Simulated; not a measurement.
# CO on a two-dimensional sheet of AlN of the honeycomb type: a probe moved over the surface at fixed height, part 2 of 4

A grid of calculations on CO on a two-dimensional sheet of AlN of the honeycomb type (8 atoms of substrate and one adsorbate in a 2 × 2 cell), to see where the energy is lowest and how it rises around there.

DFT PBE+D3(BJ), scalar-relativistic, plane waves, PAW. Earlier steps stand in the parts before.

## (7) Grid point (4/6, 2/6) of the map's two axes

File input.yaml:

```yaml
crystal:
  lattice:
    - [6.242170092, 0.0, 0.0]
    - [-3.121085046, 5.4058778744, 0.0]
    - [0.0, 0.0, 18.55]
  atoms:
    - { symbol: Al, position: [0.1666666667, 0.3333333333, 0.2156334232] }
    - { symbol: Al, position: [0.1666666667, 0.8333333333, 0.2156334232] }
    - { symbol: Al, position: [0.6666666667, 0.3333333333, 0.2156334232] }
    - { symbol: Al, position: [0.6666666667, 0.8333333333, 0.2156334232] }
    - { symbol: "N", position: [0.3333333333, 0.1666666667, 0.2156334232] }
    - { symbol: "N", position: [0.3333333333, 0.6666666667, 0.2156334232] }
    - { symbol: "N", position: [0.8333333333, 0.1666666667, 0.2156334232] }
    - { symbol: "N", position: [0.8333333333, 0.6666666667, 0.2156334232] }
    - { symbol: O, position: [0.5, 0.5, 0.371967655] }
    - { symbol: C, position: [0.5, 0.5, 0.4339622642] }
basis:
  ecutwfc: 420
kpoints:
  mp_grid: { grid: [6, 6, 1] }
hamiltonian:
  xc: pbe
  pseudopotentials: { kind: paw, paw: { folder: soft_1 } }
  dispersion: d3bj
scf:
  occupations: { method: gaussian, width: 0.05 }
output:
  forces: true
  eigenvalues: true
efield:
  axis: 3
  dipole_correction: true
  ramp_width: 0.04
```

Command:

```sh
$ dft run input.yaml --threads 1 --pin off --max-ram 3072MiB --backend cpu --events-out ev --progress --plain --runs-dir out
```

Log:

```text
[... 42 lines left out ...]
SCF 1 converged in 11 iterations: F = -4510.382559 eV  dr2 = 3.84e-9
SCF converged after 11 iterations
Free energy (F): -4510.382559 eV
Harris-Foulkes:  -4510.382559 eV  (|F-HF|=4.96e-9)
Internal energy: -4510.382559 eV  (E = F + TS)
E sigma→0 (E₀):  -4510.382559 eV
Fermi energy:    -1.894755 eV
Dipole field:    D = -0.005545 V/Å  (p = -0.019181 e·Å, saw-weighted, corrected)
Work function:   Φ+ = 3.9817 eV   Φ− = 3.8789 eV
Levels:          The Fermi level and band energies are counted from a zero that moves with the ramp; work functions are not
--- Per-component energies (eV) ---
  E_band       = -390.778970
  E_kinetic    = 856.166887
  E_local      = -10187.358751  (includes V_loc(G=0)·N_el)
  E_nonlocal   = 259.622966
  E_hartree    = 4694.415478
  E_xc         = -503.204795
  E_vxc        = -560.846152  (∫ρ·V_xc dr)
  E_paw        = -2653.732541  (= ΣΔE_a)
  E_vpaw       = -146.914600  (= ΣTr[D̂ρ^β])
  E_aug_tail   = 0.004244  (compensation charges beyond the density's cutoff)
  E_efield     = 0.000053  (sawtooth field / dipole correction)
  E_vefield    = -0.285176  (∫n·V_field dr)
  E_ewald      = 3024.567093
  E_disp       = -0.863192  (pairwise vdW)
  E_smearing   = -0.000000  (= −TS)
  E_closure    = -0.000000  (closes the sum)
  Σ components = -4510.382559   (vs F -4510.382559, Δ=0.00e0)
--- Forces (eV/Å), atoms counted from 1 ---
  atom   1  Al     0.02525039     0.01457832    -0.01864036
  atom   2  Al    -0.00000000    -0.00000000    -0.05098167
  atom   3  Al    -0.02525039     0.01457832    -0.01864036
  atom   4  Al     0.00000000    -0.02915664    -0.01864036
  atom   5  N      0.00000000    -0.02481213    -0.01341558
  atom   6  N     -0.02148794     0.01240607    -0.01341558
  atom   7  N      0.00000000     0.00000000     0.03969907
  atom   8  N      0.02148794     0.01240607    -0.01341558
  atom   9  O      0.00000000     0.00000000     1.60187669
  atom  10  C     -0.00000000    -0.00000000    -1.49444483
  max |Σ_I F_I| component: 1.86e-5 eV/Å
--- Band table (eV; the first three rows and the last of 7) ---
  k-point 0: bands = ["-27.1883", "-17.0297", "-15.6531", "-15.6335", "-15.6335", "-12.3514", "-9.8280", "-9.8280", "-8.1774", "-8.1774", "-8.1618", "-7.2285", "-5.5615", "-4.7868", "-4.7868", "-4.7808", "-4.0511", "-4.0511", "-3.6479", "-3.6361", "-3.6361", "-0.3576", "-0.3146", "-0.3146", "1.3896", "1.8241", "1.9638", "1.9638", "2.1115", "2.7117", "2.8208"]
  k-point 1: bands = ["-27.1882", "-16.9551", "-15.7606", "-15.6520", "-15.6397", "-12.3504", "-9.8294", "-9.8282", "-8.0448", "-8.0352", "-7.9286", "-7.2233", "-5.4697", "-5.0365", "-5.0328", "-4.7411", "-4.4323", "-4.1068", "-3.8321", "-3.6569", "-3.6510", "-0.3493", "-0.3185", "-0.1023", "1.5280", "1.9749", "2.0885", "2.1119", "2.2614", "2.6425", "2.8819"]
  k-point 2: bands = ["-27.1882", "-16.7412", "-16.0603", "-15.6650", "-15.6521", "-12.3487", "-9.8325", "-9.8288", "-7.7101", "-7.7019", "-7.2922", "-7.1867", "-5.5863", "-5.5815", "-5.3130", "-5.2004", "-4.6185", "-4.2814", "-4.2534", "-3.6835", "-3.6802", "-0.4117", "-0.3270", "0.4808", "1.8431", "2.0312", "2.3609", "2.3676", "2.4236", "2.5898", "3.2711"]
  k-point 6: bands = ["-27.1882", "-16.2616", "-16.2458", "-16.2427", "-15.4471", "-12.3474", "-9.8321", "-9.8317", "-7.2348", "-7.1673", "-6.9388", "-6.5989", "-6.5951", "-6.5773", "-4.8722", "-4.8710", "-4.8606", "-4.5842", "-4.5669", "-4.5006", "-3.3493", "-0.3996", "-0.3904", "1.5830", "1.5927", "1.8646", "2.3849", "2.4104", "2.6956", "2.8242", "3.5007"]
```

Wall time 33 s (1 thread of Arm Neoverse N1, shared host); peak memory 0.61 GiB.

Read from this run: gap on the mesh 2.91 eV; ionisation potential 5.44 eV (top face), 5.33 eV (bottom face); electron affinity 2.53 eV (top face), 2.42 eV (bottom face); dipole along +c -0.019 e·Å per cell.

## (8) Grid point (0/6, 1/6) of the map's two axes

input.yaml, as its differences from that of step 7:

```diff
@@ -14,4 +14,4 @@
     - { symbol: "N", position: [0.8333333333, 0.6666666667, 0.2156334232] }
-    - { symbol: O, position: [0.5, 0.5, 0.371967655] }
-    - { symbol: C, position: [0.5, 0.5, 0.4339622642] }
+    - { symbol: O, position: [0.1666666667, 0.4166666667, 0.371967655] }
+    - { symbol: C, position: [0.1666666667, 0.4166666667, 0.4339622642] }
 basis:
```

Command:

```sh
$ dft run input.yaml --threads 1 --pin off --max-ram 3072MiB --backend cpu --events-out ev --progress --plain --runs-dir out
```

Log:

```text
Warning: RAYON_NUM_THREADS=1 ignored (pool sized by the plan → 1); use --threads N
Engine: dft, aarch64-unknown-linux-gnu
Pseudopotentials: kind: paw
Pseudopotential: Al, paw, valence charge 3, recommended cutoff 420 eV (normal), <dir>
Pseudopotential: N, paw, valence charge 5, recommended cutoff 420 eV (normal), <dir>
Pseudopotential: O, paw, valence charge 6, recommended cutoff 420 eV (normal), <dir>
Pseudopotential: C, paw, valence charge 4, recommended cutoff 420 eV (normal), <dir>
Functional definition: PBE
  parameter kappa = 0.804
  parameter beta = 0.06672455060314922
  exchange = pbe_x(kappa = kappa, mu = beta*pi^2/3)
  correlation = pbe_c(beta = beta)
Crystal: 10 atoms, lattice volume = 625.959 Å³
Basis set: ecut = 420 eV, 12301 PW (Γ), exchange–correlation on 90×90×250 points (8 copies of the dense FFT grid, shifted against one another)
Bands: 31, of which v1, the nominal top of the filled ones, is band 21 counted from 1 (20 counted from 0)
Symmetry: 1 space group operations
Space group: P1 (ITA 1), of the structure as read, at distance tolerance 8.6e-5 Å
k-points: 20 of 36 (time reversal used)
Non-local potential: Al, projectors of the file, l = 0: 2, l = 1: 2, l = 2: 1
Non-local potential: N, projectors of the file, l = 0: 2, l = 1: 2, l = 2: 1
Non-local potential: O, projectors of the file, l = 0: 2, l = 1: 2, l = 2: 1
Non-local potential: C, projectors of the file, l = 0: 2, l = 1: 2, l = 2: 1
PAW form: soft (Blöchl's): semilocal exchange-correlation on the pseudo side does not see the compensation charge
PAW one-centre angular grid: Al, 110 points (default); XC on 64 Gauss nodes
PAW one-centre angular grid: N, 110 points (default); XC on 64 Gauss nodes
PAW one-centre angular grid: O, 110 points (default); XC on 64 Gauss nodes
PAW one-centre angular grid: C, 110 points (default); XC on 64 Gauss nodes
Initial wavefunctions: pseudopotential atomic-orbital guess
Functional: x = pbe(κ = 0.804, μ = 0.2195149727645171), c = pbe(β = 0.06672455060314922)
SCF iter   1: F=—  HF=-4526.739375 eV  |F-HF|=—  |Δ(HF+E_count)|=         —  Δρ=8.05e-2  dr2=5.39e1  ethr=3.10e-3  p=0.000 e·Å  D=4.63e-7 V/Å  ΔV_dip=-0.00 eV  dr2_dipole=6.91e-3  V_vac-E_F(+/−)=8.21/8.21 eV  ⟨swp⟩=9.3  Hψ=3652  notcnv=0
efield: sawtooth ramp at fractional position 0.8048 (placed from the atoms, in the widest stretch of the axis that holds none; the zero of the levels goes with the place), width 0.0400; the density the first Hamiltonian is built on has a dipole p = 0.000 e·Å; the dipole correction subtracts the counter field D = 4.63e-7 V/Å, which shifts the + side's vacuum level by -0.00 eV against the − side's; the planar-averaged density in the ramp window peaks in size at 1.3e-6 e/Å³
preconditioner: auto → Resta (q_TF=auto, 1.739 Å⁻¹)  ε∞=1.5  [insulator: Δε(μ)=4.955 eV  Ē_g=12.985 eV  σ=0.050 eV  W_gap=1.00  n_scr=52 (ndim 8)  ℏωp=9.4 eV  f_vac=0.636  D(μ)=0.00/eV (n_scr^D=0)  ε∞_Penn≈1.5  vacuum switching on, ρ_ref=1.2e-2 e/Å³]
SCF iter   2: F=—  HF=-4512.592751 eV  |F-HF|=—  |Δ(HF+E_count)|=    1.41e1  Δρ=4.44e-2  dr2=7.96e0  ethr=3.10e-3  p=0.077 e·Å  D=2.21e-2 V/Å  ΔV_dip=-0.41 eV  dr2_dipole=1.43e-2  V_vac-E_F(+/−)=3.73/4.14 eV  ⟨swp⟩=5.5  Hψ=2076  notcnv=0  defer=40
SCF iter   3: F=—  HF=-4510.636891 eV  |F-HF|=—  |Δ(HF+E_count)|=    1.96e0  Δρ=1.39e-2  dr2=9.94e-1  ethr=3.10e-3  p=-0.020 e·Å  D=-5.92e-3 V/Å  ΔV_dip=0.11 eV  dr2_dipole=2.75e-3  V_vac-E_F(+/−)=4.83/4.72 eV  ⟨swp⟩=3.0  Hψ=1422  notcnv=0  defer=49
SCF iter   4: F=—  HF=-4510.620619 eV  |F-HF|=—  |Δ(HF+E_count)|=   1.63e-2  Δρ=1.42e-2  dr2=1.26e0  ethr=2.37e-3  p=0.082 e·Å  D=2.38e-2 V/Å  ΔV_dip=-0.44 eV  dr2_dipole=2.13e-2  V_vac-E_F(+/−)=3.76/4.20 eV  ⟨swp⟩=3.5  Hψ=1463  notcnv=0  defer=43
SCF iter   5: F=—  HF=-4510.384817 eV  |F-HF|=—  |Δ(HF+E_count)|=   2.36e-1  Δρ=1.28e-3  dr2=1.03e-2  ethr=2.37e-3  p=-0.001 e·Å  D=-3.30e-4 V/Å  ΔV_dip=0.01 eV  dr2_dipole=7.06e-6  V_vac-E_F(+/−)=3.89/3.88 eV  ⟨swp⟩=2.9  Hψ=1302  notcnv=0  defer=43
SCF iter   6: F=—  HF=-4510.382337 eV  |F-HF|=—  |Δ(HF+E_count)|=   2.48e-3  Δρ=3.88e-4  dr2=6.95e-4  ethr=2.44e-5  p=-0.004 e·Å  D=-1.07e-3 V/Å  ΔV_dip=0.02 eV  dr2_dipole=1.21e-6  V_vac-E_F(+/−)=3.96/3.94 eV  ⟨swp⟩=2.8  Hψ=1077  notcnv=0  defer=43
SCF iter   7: F=—  HF=-4510.382959 eV  |F-HF|=—  |Δ(HF+E_count)|=   6.22e-4  Δρ=9.58e-5  dr2=6.23e-5  ethr=1.66e-6  p=-0.001 e·Å  D=-2.56e-4 V/Å  ΔV_dip=0.00 eV  dr2_dipole=8.14e-6  V_vac-E_F(+/−)=3.94/3.94 eV  ⟨swp⟩=2.0  Hψ=971  notcnv=0  defer=43
SCF iter   8: F=—  HF=-4510.382739 eV  |F-HF|=—  |Δ(HF+E_count)|=   2.20e-4  Δρ=3.81e-5  dr2=1.06e-5  ethr=1.48e-7  p=-0.003 e·Å  D=-9.38e-4 V/Å  ΔV_dip=0.02 eV  dr2_dipole=2.52e-9  V_vac-E_F(+/−)=3.95/3.93 eV  ⟨swp⟩=2.0  Hψ=883  notcnv=0  defer=43
SCF iter   9: F=—  HF=-4510.382738 eV  |F-HF|=—  |Δ(HF+E_count)|=   1.12e-6  Δρ=1.32e-5  dr2=1.10e-6  ethr=2.53e-8  p=-0.003 e·Å  D=-9.67e-4 V/Å  ΔV_dip=0.02 eV  dr2_dipole=1.08e-9  V_vac-E_F(+/−)=3.95/3.93 eV  ⟨swp⟩=2.0  Hψ=901  notcnv=0  defer=43
SCF iter  10: F=-4510.382738 eV  HF=-4510.382738 eV  |F-HF|=5.07e-8  |Δ(HF+E_count)|=   2.81e-9  Δρ=4.69e-6  dr2=9.56e-8  ethr=2.38e-10  p=-0.003 e·Å  D=-9.76e-4 V/Å  ΔV_dip=0.02 eV  dr2_dipole=4.36e-9  V_vac-E_F(+/−)=3.95/3.93 eV  ⟨swp⟩=17.9  Hψ=4683  notcnv=0
SCF 1 converged in 10 iterations: F = -4510.382738 eV  dr2 = 9.56e-8
SCF converged after 10 iterations
Free energy (F): -4510.382738 eV
Harris-Foulkes:  -4510.382738 eV  (|F-HF|=5.07e-8)
Internal energy: -4510.382738 eV  (E = F + TS)
E sigma→0 (E₀):  -4510.382738 eV
Fermi energy:    -1.905376 eV
Dipole field:    D = -0.001026 V/Å  (p = -0.003550 e·Å, saw-weighted, corrected)
Work function:   Φ+ = 3.9489 eV   Φ− = 3.9299 eV
Levels:          The Fermi level and band energies are counted from a zero that moves with the ramp; work functions are not
--- Per-component energies (eV) ---
  E_band       = -390.354052
  E_kinetic    = 856.202502
  E_local      = -10189.341025  (includes V_loc(G=0)·N_el)
  E_nonlocal   = 259.624146
  E_hartree    = 4695.502181
  E_xc         = -503.219131
  E_vxc        = -560.869081  (∫ρ·V_xc dr)
  E_paw        = -2653.744807  (= ΣΔE_a)
  E_vpaw       = -146.931119  (= ΣTr[D̂ρ^β])
  E_aug_tail   = 0.004244  (compensation charges beyond the density's cutoff)
  E_efield     = 0.000002  (sawtooth field / dipole correction)
  E_vefield    = -0.052793  (∫n·V_field dr)
  E_ewald      = 3025.451330
  E_disp       = -0.862180  (pairwise vdW)
  E_smearing   = -0.000000  (= −TS)
  E_closure    = -0.000000  (closes the sum)
  Σ components = -4510.382738   (vs F -4510.382738, Δ=0.00e0)
--- Forces (eV/Å), atoms counted from 1 ---
  atom   1  Al    -0.01505387     0.03322565     0.03583299
  atom   2  Al     0.05559341    -0.00773418    -0.04752780
  atom   3  Al     0.01263602    -0.02808069    -0.03443239
  atom   4  Al    -0.05944189     0.00744594    -0.05496395
  atom   5  N     -0.00306840     0.00186106     0.02537104
  atom   6  N      0.01132675     0.05603816    -0.07772470
  atom   7  N     -0.01029257    -0.01219884    -0.00503980
  atom   8  N      0.00310388    -0.00197733     0.04689705
  atom   9  O      0.00674567    -0.06272112     1.61985271
  atom  10  C     -0.00154829     0.01413988    -1.50803866
  max |Σ_I F_I| component: 2.26e-4 eV/Å
--- Band table (eV; the first three rows and the last of 20) ---
  k-point 0: bands = ["-27.2619", "-16.9916", "-15.6192", "-15.6032", "-15.5815", "-12.4920", "-9.8975", "-9.8872", "-8.1466", "-8.1344", "-8.1217", "-7.2982", "-5.5218", "-4.7531", "-4.7449", "-4.7394", "-4.0122", "-4.0115", "-3.6184", "-3.6039", "-3.5758", "-0.3862", "-0.3622", "-0.3226", "1.3689", "1.8201", "1.9680", "2.0026", "2.2025", "2.6959", "2.8368"]
  k-point 1: bands = ["-27.2618", "-16.9169", "-15.7238", "-15.6095", "-15.6030", "-12.4909", "-9.8980", "-9.8883", "-8.0034", "-8.0017", "-7.8909", "-7.2922", "-5.4302", "-4.9973", "-4.9939", "-4.7021", "-4.3925", "-4.0678", "-3.7982", "-3.6220", "-3.5969", "-0.4084", "-0.3789", "-0.0693", "1.5133", "1.9680", "2.1116", "2.1292", "2.3520", "2.6782", "2.8735"]
  k-point 2: bands = ["-27.2618", "-16.7030", "-16.0222", "-15.6219", "-15.6175", "-12.4888", "-9.8996", "-9.8903", "-7.6715", "-7.6660", "-7.3232", "-7.1874", "-5.5472", "-5.5427", "-5.2725", "-5.1605", "-4.5795", "-4.2447", "-4.2145", "-3.6513", "-3.6249", "-0.4693", "-0.3899", "0.5115", "1.8487", "2.0460", "2.3851", "2.3892", "2.4114", "2.6924", "3.2756"]
  k-point 19: bands = ["-27.2618", "-16.3972", "-16.3691", "-15.6420", "-15.6096", "-12.4891", "-9.9025", "-9.8886", "-7.4462", "-7.4407", "-7.2509", "-6.3034", "-6.2838", "-5.8946", "-5.8731", "-4.7868", "-4.6947", "-4.4190", "-4.3863", "-3.6715", "-3.6445", "-0.5020", "-0.3824", "1.1418", "1.3528", "2.2548", "2.3027", "2.5434", "2.8680", "3.0314", "3.1139"]
```

Run time: 83 s. Hardware: 1 thread of Arm Neoverse N1, shared host; peak memory 0.76 GiB.

Read from this run: gap on the mesh 2.81 eV; ionisation potential 5.35 eV (top face), 5.33 eV (bottom face); electron affinity 2.55 eV (top face), 2.53 eV (bottom face).

## (9) Grid point (0/6, 3/6) of the map's two axes

input.yaml, as its differences from that of step 8:

```diff
@@ -14,4 +14,4 @@
     - { symbol: "N", position: [0.8333333333, 0.6666666667, 0.2156334232] }
-    - { symbol: O, position: [0.1666666667, 0.4166666667, 0.371967655] }
-    - { symbol: C, position: [0.1666666667, 0.4166666667, 0.4339622642] }
+    - { symbol: O, position: [0.1666666667, 0.5833333333, 0.371967655] }
+    - { symbol: C, position: [0.1666666667, 0.5833333333, 0.4339622642] }
 basis:
```

Command:

```sh
$ dft run input.yaml --threads 1 --pin off --max-ram 3072MiB --backend cpu --events-out ev --progress --plain --runs-dir out
```

Log, cut to the lines that bear on the results:

```text
[...]
SCF converged after 10 iterations
Free energy (F): -4510.344834 eV
[...]
E sigma→0 (E₀):  -4510.344834 eV
Fermi energy:    -1.896041 eV
Dipole field:    D = -0.004155 V/Å  (p = -0.014374 e·Å, saw-weighted, corrected)
Work function:   Φ+ = 3.9720 eV   Φ− = 3.8949 eV
Levels:          The Fermi level and band energies are counted from a zero that moves with the ramp; work functions are not
[...]
  atom   2  Al     0.05347593    -0.03643847    -0.04211779
  atom   3  Al     0.00807815     0.00466392    -0.02015297
  atom   4  Al    -0.06607955    -0.03815104    -0.06429724
  atom   5  N     -0.00446621    -0.00257857     0.04573740
  atom   6  N      0.07065179     0.04079083    -0.16761218
  atom   7  N      0.00533813     0.00434053     0.03406631
  atom   8  N      0.00642807     0.00245269     0.03406631
[...]
--- Band table (eV; the first three rows and the last of 13) ---
[...]
```

Run time: 52 s. Hardware: 1 thread of Arm Neoverse N1, shared host; peak memory 0.68 GiB.

From the log: gap on the mesh 2.87 eV; ionisation potential 5.41 eV (top face), 5.33 eV (bottom face); electron affinity 2.54 eV (top face), 2.46 eV (bottom face); dipole along +c -0.014 e·Å per cell.

(Part 2 of 4 ends here.)
